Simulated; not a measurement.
# Hf2Mg3Cu: one candidate of a structure search, part 2 of 3

Aim: relax a trial structure of Hf2Mg3Cu and see where it ends.

DFT PBE, scalar-relativistic, plane waves, PAW. The steps go on from the part before.

### 3 A loose first relaxation

input.yaml reads:

```yaml
crystal:
  lattice:
    - [4.38609973, 0.0, 0.0]
    - [-2.19304986, 3.79847379, 0.0]
    - [0.0, 0.0, 7.013091]
  atoms:
    - { symbol: Mg, position: [0.5, 0.0, 0.0] }
    - { symbol: Mg, position: [0.0, 0.5, 0.0] }
    - { symbol: Mg, position: [0.5, 0.5, 0.0] }
    - { symbol: Hf, position: [0.0, 0.0, 0.15482401] }
    - { symbol: Hf, position: [0.0, 0.0, 0.84517599] }
    - { symbol: Cu, position: [0.0, 0.0, 0.5] }
basis:
  ecutwfc: 420
kpoints:
  mp_grid: { grid: [6, 6, 4] }
hamiltonian:
  xc: pbe
scf:
  occupations: { method: gaussian, width: 0.1 }
  lower_state_search: "off"
output:
  forces: true
  stress: true
  eigenvalues: true
relax:
  adjacent_minimum: "off"
  f_tol: 0.04
  max_steps: 70
  cell: { stress_tol: 0.4 }
```

Launch:

```console
$ dft run input.yaml --threads 1 --pin off --max-ram 2560MiB --backend cpu --events-out ev --progress --plain --runs-dir out
```

The log of the run:

```text
Warning: RAYON_NUM_THREADS=1 ignored (pool sized by the plan → 1); use --threads N
Engine: dft, x86_64-unknown-linux-gnu
Pseudopotentials: kind: paw
Pseudopotential: Mg, paw, valence charge 10, recommended cutoff 420 eV (normal), Mg.paw
Pseudopotential: Hf, paw, valence charge 26, recommended cutoff 420 eV (normal), Hf.paw
Pseudopotential: Cu, paw, valence charge 19, recommended cutoff 420 eV (normal), Cu.paw
Functional definition: PBE
  parameter kappa = 0.804
  parameter beta = 0.06672455060314922
  exchange = pbe_x(kappa = kappa, mu = beta*pi^2/3)
  correlation = pbe_c(beta = beta)
Crystal: 6 atoms, lattice volume = 116.841 Å³
Basis set: ecut = 420 eV, 2321 PW (Γ), exchange–correlation on 60×60×96 points (8 copies of the dense FFT grid, shifted against one another)
Bands: 61, of which v1, the nominal top of the filled ones, is band 51 counted from 1 (50 counted from 0)
Symmetry: 24 space group operations
Space group: P6/mmm (ITA 191), of the structure as read, at distance tolerance 4.9e-5 Å
k-points: 21 of 144
Non-local potential: Mg, projectors of the file, l = 0: 3, l = 1: 2, l = 2: 1
Non-local potential: Hf, projectors of the file, l = 0: 3, l = 1: 2, l = 2: 2, l = 3: 3
Non-local potential: Cu, projectors of the file, l = 0: 3, l = 1: 2, l = 2: 3, l = 3: 1
PAW form: soft (Blöchl's): semilocal exchange-correlation on the pseudo side does not see the compensation charge
PAW one-centre angular grid: Mg, 110 points (default); XC on 64 Gauss nodes
PAW one-centre angular grid: Hf, 590 points (default); XC on 64 Gauss nodes
PAW one-centre angular grid: Cu, 590 points (default); XC on 64 Gauss nodes
Initial density: superposition of atomic densities (neutral atoms: chi_scale 0, normalization atom), corrected by the library's trained network
Initial wavefunctions: pseudopotential atomic-orbital guess
Functional: x = pbe(κ = 0.804, μ = 0.2195149727645171), c = pbe(β = 0.06672455060314922)
SCF iter   1: F=—  HF=-43817.613747 eV  |F-HF|=—  |Δ(HF+E_count)|=         —  Δρ=1.44e-2  dr2=1.13e0  ethr=1.77e-3  ⟨swp⟩=7.0  Hψ=5147  notcnv=0  defer=2
preconditioner: auto → LDOS  [metal: Δε(μ)=0.012 eV  Ē_g=13.581 eV  σ=0.100 eV  W_gap=0.07  n_scr=34 (ndim 8)  ℏωp=27.3 eV  f_vac=0.229  D(μ)=5.11/eV (n_scr^D=36)  β→1.0]
SCF iter   2: F=—  HF=-43817.442324 eV  |F-HF|=—  |Δ(HF+E_count)|=   1.71e-1  Δρ=1.31e-2  dr2=2.61e-1  ethr=1.12e-3  ⟨swp⟩=3.0  Hψ=2257  notcnv=0  defer=72
SCF iter   3: F=—  HF=-43817.434379 eV  |F-HF|=—  |Δ(HF+E_count)|=   7.94e-3  Δρ=1.43e-2  dr2=1.47e-1  ethr=2.59e-4  ⟨swp⟩=2.4  Hψ=2409  notcnv=0  defer=72
SCF iter   4: F=—  HF=-43817.402668 eV  |F-HF|=—  |Δ(HF+E_count)|=   3.17e-2  Δρ=3.19e-3  dr2=1.94e-2  ethr=1.46e-4  ⟨swp⟩=2.1  Hψ=2624  notcnv=0  defer=66
SCF iter   5: F=—  HF=-43817.401441 eV  |F-HF|=—  |Δ(HF+E_count)|=   1.23e-3  Δρ=9.05e-4  dr2=2.08e-3  ethr=1.92e-5  ⟨swp⟩=2.0  Hψ=1416  notcnv=0  defer=66
SCF iter   6: F=—  HF=-43817.401368 eV  |F-HF|=—  |Δ(HF+E_count)|=   7.24e-5  Δρ=4.31e-4  dr2=2.66e-4  ethr=2.06e-6  ⟨swp⟩=2.0  Hψ=1772  notcnv=0  defer=66
SCF iter   7: F=—  HF=-43817.401387 eV  |F-HF|=—  |Δ(HF+E_count)|=   1.82e-5  Δρ=1.90e-4  dr2=4.91e-5  ethr=2.64e-7  ⟨swp⟩=2.0  Hψ=1772  notcnv=0  defer=66
SCF iter   8: F=—  HF=-43817.401389 eV  |F-HF|=—  |Δ(HF+E_count)|=   2.47e-6  Δρ=8.00e-5  dr2=8.20e-6  ethr=4.87e-8  ⟨swp⟩=2.1  Hψ=1922  notcnv=0  defer=66
SCF iter   9: F=—  HF=-43817.401390 eV  |F-HF|=—  |Δ(HF+E_count)|=   8.65e-7  Δρ=2.61e-5  dr2=7.34e-7  ethr=8.11e-9  ⟨swp⟩=2.0  Hψ=1580  notcnv=0  defer=66
SCF iter  10: F=-43817.401390 eV  HF=-43817.401390 eV  |F-HF|=9.08e-9  |Δ(HF+E_count)|=   8.12e-8  Δρ=8.40e-6  dr2=4.56e-8  ethr=9.90e-11  ⟨swp⟩=10.8  Hψ=6841  notcnv=0
SCF 1 converged in 10 iterations: F = -43817.401390 eV  dr2 = 4.56e-8
relax step   1: F+E_penalty+E_count = -43817.40138997 eV  Δ(F+E_penalty+E_count) = +0.000e0 eV  max|allowed force component| = 1.192e1 eV/Å  Δτ_max = 0.0000 Å  P = +66.120 GPa  Ω = 116.841 Å³  (10 SCF iters, dr2 threshold 1.00e-7 eV, accepted)
Crystal: 6 atoms, lattice volume = 132.297 Å³
Basis set: ecut = 420 eV, 2623 PW (Γ), exchange–correlation on 60×60×96 points (8 copies of the dense FFT grid, shifted against one another)
Initial density: handed on by an earlier stage of this run
Initial wavefunctions: those handed on with the density
SCF iter   1: F=—  HF=-43825.731210 eV  |F-HF|=—  |Δ(HF+E_count)|=         —  Δρ=3.68e-2  dr2=7.05e0  ethr=3.10e-3  ⟨swp⟩=6.0  Hψ=5117  notcnv=0  defer=1
preconditioner: auto → LDOS  [metal: Δε(μ)=0.108 eV  Ē_g=9.837 eV  σ=0.100 eV  W_gap=0.48  n_scr=34 (ndim 8)  ℏωp=23.5 eV  f_vac=0.230  D(μ)=2.98/eV (n_scr^D=22)  β→1.0]
SCF iter   2: F=—  HF=-43824.631061 eV  |F-HF|=—  |Δ(HF+E_count)|=    1.10e0  Δρ=4.75e-2  dr2=2.67e0  ethr=3.10e-3  ⟨swp⟩=3.2  Hψ=2348  notcnv=0  defer=74
SCF iter   3: F=—  HF=-43824.508410 eV  |F-HF|=—  |Δ(HF+E_count)|=   1.23e-1  Δρ=2.82e-2  dr2=6.47e-1  ethr=2.64e-3  ⟨swp⟩=3.0  Hψ=2756  notcnv=0  defer=68
SCF iter   4: F=—  HF=-43824.387925 eV  |F-HF|=—  |Δ(HF+E_count)|=   1.20e-1  Δρ=4.69e-3  dr2=5.45e-2  ethr=6.41e-4  ⟨swp⟩=2.0  Hψ=2668  notcnv=0  defer=68
SCF iter   5: F=—  HF=-43824.380672 eV  |F-HF|=—  |Δ(HF+E_count)|=   7.25e-3  Δρ=2.31e-3  dr2=5.70e-3  ethr=5.39e-5  ⟨swp⟩=2.0  Hψ=2071  notcnv=0  defer=68
SCF iter   6: F=—  HF=-43824.381768 eV  |F-HF|=—  |Δ(HF+E_count)|=   1.10e-3  Δρ=8.76e-4  dr2=7.88e-4  ethr=5.65e-6  ⟨swp⟩=2.1  Hψ=2099  notcnv=0  defer=68
SCF iter   7: F=—  HF=-43824.381945 eV  |F-HF|=—  |Δ(HF+E_count)|=   1.77e-4  Δρ=4.76e-4  dr2=2.07e-4  ethr=7.80e-7  ⟨swp⟩=2.0  Hψ=2147  notcnv=0  defer=68
SCF iter   8: F=—  HF=-43824.381923 eV  |F-HF|=—  |Δ(HF+E_count)|=   2.23e-5  Δρ=1.91e-4  dr2=2.36e-5  ethr=2.05e-7  ⟨swp⟩=2.0  Hψ=2139  notcnv=0  defer=68
SCF iter   9: F=—  HF=-43824.381935 eV  |F-HF|=—  |Δ(HF+E_count)|=   1.27e-5  Δρ=5.73e-5  dr2=1.87e-6  ethr=2.33e-8  ⟨swp⟩=2.0  Hψ=1911  notcnv=0  defer=68
SCF iter  10: F=-43824.381938 eV  HF=-43824.381937 eV  |F-HF|=2.11e-7  |Δ(HF+E_count)|=   2.16e-6  Δρ=1.91e-5  dr2=2.11e-7  ethr=5.94e-10  ⟨swp⟩=12.2  Hψ=6762  notcnv=0
SCF 2 converged in 10 iterations: F = -43824.381938 eV  dr2 = 2.11e-7
relax step   2: F+E_penalty+E_count = -43824.38193755 eV  Δ(F+E_penalty+E_count) = -6.981e0 eV  max|allowed force component| = 4.708e0 eV/Å  Δτ_max = 0.1134 Å  P = +39.536 GPa  Ω = 132.297 Å³  energy of the carried Pulay correction = -8.613e-3 eV  (10 SCF iters, dr2 threshold 6.00e-7 eV, accepted)
Crystal: 6 atoms, lattice volume = 149.386 Å³
Basis set: ecut = 420 eV, 2917 PW (Γ), exchange–correlation on 60×60×96 points (8 copies of the dense FFT grid, shifted against one another)
SCF iter   1: F=—  HF=-43828.756354 eV  |F-HF|=—  |Δ(HF+E_count)|=         —  Δρ=2.75e-2  dr2=3.40e0  ethr=3.10e-3  ⟨swp⟩=6.1  Hψ=5289  notcnv=0
preconditioner: auto → LDOS  [metal: Δε(μ)=0.025 eV  Ē_g=9.795 eV  σ=0.100 eV  W_gap=0.14  n_scr=36 (ndim 8)  ℏωp=22.1 eV  f_vac=0.239  D(μ)=5.04/eV (n_scr^D=34)  β→1.0]
SCF iter   2: F=—  HF=-43828.207821 eV  |F-HF|=—  |Δ(HF+E_count)|=   5.49e-1  Δρ=2.83e-2  dr2=8.11e-1  ethr=3.10e-3  ⟨swp⟩=3.0  Hψ=2130  notcnv=0  defer=57
SCF iter   3: F=—  HF=-43828.201535 eV  |F-HF|=—  |Δ(HF+E_count)|=   6.29e-3  Δρ=1.87e-2  dr2=3.30e-1  ethr=8.03e-4  ⟨swp⟩=2.9  Hψ=2811  notcnv=0  defer=49
SCF iter   4: F=—  HF=-43828.141891 eV  |F-HF|=—  |Δ(HF+E_count)|=   5.96e-2  Δρ=3.53e-3  dr2=3.03e-2  ethr=3.26e-4  ⟨swp⟩=2.0  Hψ=2625  notcnv=0  defer=49
SCF iter   5: F=—  HF=-43828.138093 eV  |F-HF|=—  |Δ(HF+E_count)|=   3.80e-3  Δρ=1.08e-3  dr2=2.35e-3  ethr=3.00e-5  ⟨swp⟩=2.0  Hψ=1905  notcnv=0  defer=49
SCF iter   6: F=—  HF=-43828.138449 eV  |F-HF|=—  |Δ(HF+E_count)|=   3.56e-4  Δρ=5.26e-4  dr2=4.87e-4  ethr=2.33e-6  ⟨swp⟩=2.0  Hψ=2193  notcnv=0  defer=49
SCF iter   7: F=—  HF=-43828.138638 eV  |F-HF|=—  |Δ(HF+E_count)|=   1.89e-4  Δρ=9.88e-5  dr2=1.12e-5  ethr=4.82e-7  ⟨swp⟩=2.0  Hψ=1692  notcnv=0  defer=49
SCF iter   8: F=—  HF=-43828.138641 eV  |F-HF|=—  |Δ(HF+E_count)|=   3.35e-6  Δρ=7.69e-5  dr2=7.94e-6  ethr=1.11e-8  ⟨swp⟩=2.0  Hψ=2177  notcnv=0  defer=49
SCF iter   9: F=-43828.138640 eV  HF=-43828.138641 eV  |F-HF|=4.68e-7  |Δ(HF+E_count)|=   8.85e-7  Δρ=1.99e-5  dr2=4.41e-7  ethr=5.94e-10  ⟨swp⟩=10.6  Hψ=6726  notcnv=0
SCF 3 converged in 9 iterations: F = -43828.138640 eV  dr2 = 4.41e-7
relax step   3: F+E_penalty+E_count = -43828.13864013 eV  Δ(F+E_penalty+E_count) = -3.757e0 eV  max|allowed force component| = 1.957e0 eV/Å  Δτ_max = 0.0498 Å  P = +23.475 GPa  Ω = 149.386 Å³  energy of the carried Pulay correction = -1.698e-2 eV  (9 SCF iters, dr2 threshold 6.00e-7 eV, accepted)
[... from here on, the SCF cycles and remarks between the steps are left out ...]
relax step   4: F+E_penalty+E_count = -43830.28202379 eV  Δ(F+E_penalty+E_count) = -2.143e0 eV  max|allowed force component| = 9.456e-2 eV/Å  Δτ_max = 0.0266 Å  P = +11.836 GPa  Ω = 168.162 Å³  energy of the carried Pulay correction = -2.504e-2 eV  (10 SCF iters, dr2 threshold 6.00e-7 eV, accepted)
relax step   5: F+E_penalty+E_count = -43831.25132886 eV  Δ(F+E_penalty+E_count) = -9.693e-1 eV  max|allowed force component| = 3.976e-1 eV/Å  Δτ_max = 0.0210 Å  P = +3.959 GPa  Ω = 185.731 Å³  energy of the carried Pulay correction = -3.170e-2 eV  (9 SCF iters, dr2 threshold 6.00e-7 eV, accepted)
relax step   6: F+E_penalty+E_count = -43831.45756361 eV  Δ(F+E_penalty+E_count) = -2.062e-1 eV  max|allowed force component| = 3.100e-1 eV/Å  Δτ_max = 0.0363 Å  P = -1.089 GPa  Ω = 197.799 Å³  energy of the carried Pulay correction = -3.586e-2 eV  (8 SCF iters, dr2 threshold 6.00e-7 eV, accepted)
relax step   7: F+E_penalty+E_count = -43831.47051146 eV  Δ(F+E_penalty+E_count) = -1.295e-2 eV  max|allowed force component| = 1.699e-1 eV/Å  Δτ_max = 0.0055 Å  P = -0.339 GPa  Ω = 196.051 Å³  energy of the carried Pulay correction = -3.528e-2 eV  (8 SCF iters, dr2 threshold 6.00e-7 eV, accepted)
relax step   8: F+E_penalty+E_count = -43831.47501372 eV  Δ(F+E_penalty+E_count) = -4.502e-3 eV  max|allowed force component| = 6.045e-3 eV/Å  Δτ_max = 0.0092 Å  P = -0.001 GPa  Ω = 195.226 Å³  energy of the carried Pulay correction = -3.500e-2 eV  (8 SCF iters, dr2 threshold 6.00e-7 eV, accepted)
relax step   9: F+E_penalty+E_count = -43832.22486646 eV  Δ(F+E_penalty+E_count) = -7.499e-1 eV  max|allowed force component| = 2.960e-2 eV/Å  Δτ_max = 0.0000 Å  P = +5.573 GPa  Ω = 195.226 Å³  stress off target by 7.02e0 GPa  SCF on the basis re-selected at this cell (its energy is not comparable with the rows above)  (13 SCF iters)
relax step  10: F+E_penalty+E_count = -43832.64068878 eV  Δ(F+E_penalty+E_count) = -4.158e-1 eV  max|allowed force component| = 2.034e-1 eV/Å  Δτ_max = 0.0283 Å  P = +3.260 GPa  Ω = 207.771 Å³  energy of the carried Pulay correction = -1.517e-3 eV  (9 SCF iters, dr2 threshold 6.00e-7 eV, accepted)
relax step  11: F+E_penalty+E_count = -43832.88371851 eV  Δ(F+E_penalty+E_count) = -2.430e-1 eV  max|allowed force component| = 2.309e-1 eV/Å  Δτ_max = 0.0167 Å  P = +0.741 GPa  Ω = 225.473 Å³  energy of the carried Pulay correction = -5.095e-3 eV  (10 SCF iters, dr2 threshold 6.00e-7 eV, accepted)
relax step  12: F+E_penalty+E_count = -43832.89925400 eV  Δ(F+E_penalty+E_count) = -1.554e-2 eV  max|allowed force component| = 2.560e-2 eV/Å  Δτ_max = 0.0073 Å  P = +0.054 GPa  Ω = 230.858 Å³  energy of the carried Pulay correction = -6.259e-3 eV  (9 SCF iters, dr2 threshold 6.00e-7 eV, accepted)
iter 1 solved again at ethr=3.18e-7 eV; its pass at ethr=3.10e-3 eV (dr2=3.22e-4 eV) is discarded
SCF iter   1: F=—  HF=-43832.859137 eV  |F-HF|=—  |Δ(HF+E_count)|=         —  Δρ=8.80e-4  dr2=2.32e-4  ethr=3.18e-7  ⟨swp⟩=3.8  Hψ=7934  notcnv=0
preconditioner: auto → LDOS  [metal: Δε(μ)=0.009 eV  Ē_g=9.320 eV  σ=0.100 eV  W_gap=0.05  n_scr=52 (ndim 8)  ℏωp=17.8 eV  f_vac=0.312  D(μ)=5.74/eV (n_scr^D=34)  β→1.0]
SCF iter   2: F=—  HF=-43832.905276 eV  |F-HF|=—  |Δ(HF+E_count)|=   4.61e-2  Δρ=9.22e-4  dr2=1.28e-3  ethr=2.29e-7  ⟨swp⟩=3.3  Hψ=2701  notcnv=0  recentre
SCF iter   3: F=—  HF=-43832.887666 eV  |F-HF|=—  |Δ(HF+E_count)|=   1.76e-2  Δρ=6.19e-4  dr2=3.95e-4  ethr=2.29e-7  ⟨swp⟩=3.0  Hψ=2519  notcnv=0
SCF iter   4: F=—  HF=-43832.902697 eV  |F-HF|=—  |Δ(HF+E_count)|=   1.50e-2  Δρ=1.49e-4  dr2=2.54e-5  ethr=2.29e-7  ⟨swp⟩=2.9  Hψ=2411  notcnv=0
SCF iter   5: F=—  HF=-43832.905195 eV  |F-HF|=—  |Δ(HF+E_count)|=   2.50e-3  Δρ=1.73e-5  dr2=8.22e-7  ethr=2.51e-8  ⟨swp⟩=3.0  Hψ=1637  notcnv=0
SCF iter   6: F=—  HF=-43832.905321 eV  |F-HF|=—  |Δ(HF+E_count)|=   1.26e-4  Δρ=7.74e-6  dr2=3.69e-7  ethr=8.14e-10  ⟨swp⟩=2.1  Hψ=2207  notcnv=0
SCF iter   7: F=—  HF=-43832.905321 eV  |F-HF|=—  |Δ(HF+E_count)|=   4.35e-7  Δρ=4.53e-6  dr2=1.62e-7  ethr=3.65e-10  ⟨swp⟩=2.0  Hψ=1999  notcnv=0
SCF iter   8: F=—  HF=-43832.905322 eV  |F-HF|=—  |Δ(HF+E_count)|=   1.25e-7  Δρ=1.51e-6  dr2=6.05e-9  ethr=1.60e-10  ⟨swp⟩=2.4  Hψ=1566  notcnv=0
SCF iter   9: F=-43832.905322 eV  HF=-43832.905322 eV  |F-HF|=1.94e-9  |Δ(HF+E_count)|=   2.28e-8  Δρ=4.65e-7  dr2=8.33e-10  ethr=3.80e-12  ⟨swp⟩=5.4  Hψ=4701  notcnv=0
SCF 13 converged in 9 iterations: F = -43832.905322 eV  dr2 = 8.33e-10
relax step  13: F+E_penalty+E_count = -43832.90532162 eV  Δ(F+E_penalty+E_count) = -6.068e-3 eV  max|allowed force component| = 2.710e-2 eV/Å  Δτ_max = 0.0000 Å  P = +0.084 GPa  Ω = 230.858 Å³  stress off target by 1.67e-1 GPa  SCF on the basis re-selected at this cell (its energy is not comparable with the rows above)  (9 SCF iters)
basis re-selected at this cell: Δ(F+E_penalty+E_count) = -6.068e-3 eV, ΔP = +0.030 GPa vs the last step (what re-selecting the basis moved, of the pressure what is left beyond the Pulay correction that the steps carried, after the strain that the cell walked since its last selection, with what the two solves' SCF thresholds leave and, on support functions, any second-order correction that the steps lacked; it is no measure of the basis error at this ecutwfc). This SCF's stress stands 1.67e-1 GPa from its target on what of the cell is left free (relax.cell.stress_tol is 4.00e-1 GPa) and its largest allowed force component is 2.71e-2 eV/Å (relax.f_tol is 4.00e-2 eV/Å): within both
SCF converged after 9 iterations
Free energy (F): -43832.905322 eV
Harris-Foulkes:  -43832.905322 eV  (|F-HF|=1.94e-9)
Internal energy: -43832.876588 eV  (E = F + TS)
E sigma→0 (E₀):  -43832.890955 eV
Entropy (-TS):   -0.028733 eV (-4.789 meV/atom)
Fermi energy:    4.652658 eV
--- Per-component energies (eV) ---
  E_band       = -2407.468826
  E_kinetic    = 1371.490054
  E_local      = -30994.788189  (includes V_loc(G=0)·N_el)
  E_nonlocal   = -1809.351664
  E_hartree    = 13734.906184
  E_xc         = -768.990712
  E_vxc        = -749.538323  (∫ρ·V_xc dr)
  E_paw        = -16397.295770  (= ΣΔE_a)
  E_vpaw       = 2304.904231  (= ΣTr[D̂ρ^β])
  E_aug_tail   = 0.000261  (compensation charges beyond the density's cutoff)
  E_ewald      = -8968.846752
  E_smearing   = -0.028733  (= −TS)
  E_closure    = 0.000000  (closes the sum)
  Σ components = -43832.905322   (vs F -43832.905322, Δ=0.00e0)
--- Forces (eV/Å), atoms counted from 1 ---
  atom   1  Mg     0.00000000    -0.00000000     0.00000000
  atom   2  Mg     0.00000000     0.00000000     0.00000000
  atom   3  Mg     0.00000000     0.00000000     0.00000000
  atom   4  Hf    -0.00000000     0.00000000    -0.02709919
  atom   5  Hf    -0.00000000     0.00000000     0.02709919
  atom   6  Cu    -0.00000000     0.00000000     0.00000000
  max |Σ_I F_I| component: 5.78e-19 eV/Å
--- Stress (GPa, compression-positive) ---
        0.166600      -0.000000       0.000000
        0.000000       0.166600       0.000000
        0.000000       0.000000      -0.081491
  P = ⅓ Tr σ = 0.0839 GPa (0.839 kbar)
--- Band table (eV; the first three rows and the last of 21) ---
  k-point 0: bands = ["-107.4405", "-70.9092", "-70.9042", "-70.9042", "-65.0708", "-64.7010", "-64.7010", "-57.7720", "-57.6625", "-37.7198", "-37.7089", "-37.7026", "-37.7026", "-37.6715", "-37.6715", "-37.5976", "-37.5976", "-37.5791", "-26.8906", "-26.4876", "-26.4876", "-26.3423", "-26.3423", "-25.7583", "-7.7455", "-7.7448", "-7.7422", "-7.7415", "-7.7259", "-7.7123", "-7.7123", "-7.7091", "-7.7091", "-7.6842", "-7.6842", "-7.6394", "-7.6394", "-7.6199", "-1.0398", "1.2550", "2.1633", "2.1633", "2.6364", "2.6364", "2.6957", "2.7806", "3.2994", "3.2994", "3.7112", "3.7112", "4.4967", "5.3310", "5.8205", "5.8205", "6.1020", "6.1020", "6.3858", "6.9839", "7.7427", "7.7427", "9.4620"]
  k-point 1: bands = ["-107.4405", "-70.9092", "-70.9042", "-70.9042", "-65.0708", "-64.7010", "-64.7010", "-57.7719", "-57.6626", "-37.7198", "-37.7089", "-37.7026", "-37.7026", "-37.6715", "-37.6715", "-37.5976", "-37.5976", "-37.5791", "-26.8886", "-26.4877", "-26.4877", "-26.3422", "-26.3422", "-25.7607", "-7.7455", "-7.7448", "-7.7422", "-7.7415", "-7.7252", "-7.7125", "-7.7125", "-7.7090", "-7.7090", "-7.6843", "-7.6843", "-7.6392", "-7.6392", "-7.6213", "-0.9806", "1.3303", "2.1217", "2.1217", "2.3063", "2.6420", "2.6420", "3.2520", "3.3758", "3.3758", "3.7042", "3.7042", "4.4998", "4.6188", "5.8111", "5.8111", "6.2004", "6.2004", "6.4983", "7.2154", "7.4046", "7.4046", "9.3602"]
  k-point 2: bands = ["-107.4405", "-70.9092", "-70.9042", "-70.9042", "-65.0708", "-64.7010", "-64.7010", "-57.7718", "-57.6627", "-37.7198", "-37.7089", "-37.7026", "-37.7026", "-37.6715", "-37.6715", "-37.5976", "-37.5976", "-37.5791", "-26.8865", "-26.4877", "-26.4877", "-26.3422", "-26.3422", "-25.7632", "-7.7454", "-7.7448", "-7.7422", "-7.7415", "-7.7244", "-7.7127", "-7.7127", "-7.7090", "-7.7090", "-7.6843", "-7.6843", "-7.6390", "-7.6390", "-7.6228", "-0.9185", "1.3859", "2.0841", "2.0841", "2.2247", "2.6476", "2.6476", "3.4491", "3.4491", "3.4699", "3.6970", "3.6970", "4.0517", "4.5030", "5.8018", "5.8018", "6.3678", "6.3678", "6.5212", "7.0348", "7.0348", "7.4383", "9.2708"]
  k-point 20: bands = ["-107.4405", "-70.9067", "-70.9067", "-70.9042", "-65.0708", "-64.7010", "-64.7010", "-57.7718", "-57.6627", "-37.7058", "-37.7058", "-37.7026", "-37.6946", "-37.6946", "-37.6684", "-37.6007", "-37.5894", "-37.5894", "-26.8862", "-26.4884", "-26.4884", "-26.3422", "-26.3422", "-25.7632", "-7.7457", "-7.7447", "-7.7423", "-7.7414", "-7.7242", "-7.7127", "-7.7127", "-7.7089", "-7.7089", "-7.6843", "-7.6843", "-7.6390", "-7.6390", "-7.6228", "0.8343", "1.0810", "1.0810", "1.5748", "2.0937", "2.0937", "2.6516", "2.6516", "2.7505", "4.0935", "4.1591", "4.1591", "4.6440", "4.6440", "5.0844", "5.6527", "5.6527", "6.2739", "6.2739", "7.6571", "7.6571", "7.7211", "8.1926"]
--- Relaxed structure (11 steps of the walk, 11 accepted, 2 SCFs on fresh bases) ---
  F+E_penalty+E_count = -43832.90532162 eV   max|allowed force component| = 2.710e-2 eV/Å   (the final SCF, on the basis selected at the relaxed cell)
  cell:  # Å, volume = 230.8581 Å³
    - [5.848633112940008, -3.849330878751316e-9, 0.0]
    - [-2.9243165531363853, 5.0650648551455735, 0.0]
    - [0.0, 0.0, 7.793018961050714]
  atoms:
    - { symbol: Mg, position: [0.5, 0.0, 0.0] }
    - { symbol: Mg, position: [2.7755575615628914e-17, 0.5, 0.0] }
    - { symbol: Mg, position: [0.5, 0.5, 0.0] }
    - { symbol: Hf, position: [5.2954012067583165e-34, -5.467488453678369e-35, 0.16623630226592445] }
    - { symbol: Hf, position: [3.041256492910044e-34, -2.6154598581616675e-35, 0.8337636977340758] }
    - { symbol: Cu, position: [1.567189886109006e-33, -6.546900909764621e-36, 0.5] }
```

It took 5.7 min on 1 thread of Intel Xeon at 2.50GHz (Skylake/Cascade Lake), shared host; peak memory 0.63 GiB.

The steps of the relaxation:

| step | E - E(step 1) (eV/cell) | largest force component (eV/Å) | pressure (GPa) | volume (Å³) |
| --- | --- | --- | --- | --- |
| 1 | 0.0000 | 11.9199 | 66.12 | 116.84 |
| 2 | -6.9805 | 4.7083 | 39.54 | 132.30 |
| 3 | -10.7372 | 1.9568 | 23.48 | 149.39 |
| 4 | -12.8806 | 0.0946 | 11.84 | 168.16 |
| 5 | -13.8499 | 0.3976 | 3.96 | 185.73 |
| 6 | -14.0562 | 0.3100 | -1.09 | 197.80 |
| 7 | -14.0691 | 0.1699 | -0.34 | 196.05 |
| 8 | -14.0736 | 0.0060 | 0.00 | 195.23 |
| 9 | -14.8235 | 0.0296 | 5.57 | 195.23 |
| 10 | -15.2393 | 0.2034 | 3.26 | 207.77 |
| 11 | -15.4823 | 0.2309 | 0.74 | 225.47 |
| 12 | -15.4979 | 0.0256 | 0.05 | 230.86 |
| 13 | -15.5039 | 0.0271 | 0.08 | 230.86 |

Step 1 is the start. Steps 9, 13 each repeat the geometry before them on a plane-wave basis chosen anew, so the energy can jump there without any move.

|  | before | after | change |
| --- | --- | --- | --- |
| a (Å) | 4.386 | 5.849 | +33.3 % |
| b (Å) | 4.386 | 5.849 | +33.3 % |
| c (Å) | 7.013 | 7.793 | +11.1 % |
| volume (Å³/atom) | 19.47 | 38.48 | +97.6 % |
| shortest distance (Å) | 2.172 | 2.591 | +19.3 % |
| space group (0.01 Å) | P6/mmm | P6/mmm | same |

Forces and stress were held to the start's 24 operations: a distortion of lower symmetry was not tested.

[end of part 2 of 3]
